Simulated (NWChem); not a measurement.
System: C₂H₇O₂ cation; SMILES OCC[OH2+]

The following NWChem deck was run.

```
start job
memory heap 200 mb stack 900 mb global 1100 mb
charge 1
geometry units angstroms noautosym nocenter noautoz
  O     -0.634599    -1.129922    -0.173654
  C      0.698914    -0.770691     0.182749
  C      0.746391     0.708852    -0.187833
  O     -0.612291     1.141680     0.151390
  H     -0.947578    -1.932779     0.267364
  H      0.871155    -0.919364     1.260453
  H      1.442144    -1.341874    -0.391994
  H      1.461945     1.288989     0.406469
  H      0.904903     0.866650    -1.263739
  H     -1.098097     0.186071     0.023856
  H     -0.967808     1.860010    -0.399994
end
basis spherical
  * library def2-svp
end
dft
  xc pbe0
  iterations 150
end
cosmo
  dielec 25.0
end
task dft energy
```

Geometry: optimised at PBE0/def2-SVP.

Level: PBE0/def2-SVP with COSMO at NWChem's default radii, gas-phase geometry; the question gives the dielectric constant. Reactions with the solvent are ignored.

What results follow from this input? (PBE0/def2-SVP, COSMO on the gas-phase geometry.) Quantities: electrostatic solvation energy (kcal/mol).

The electrostatic solvation energy (kcal/mol) is -64.8.
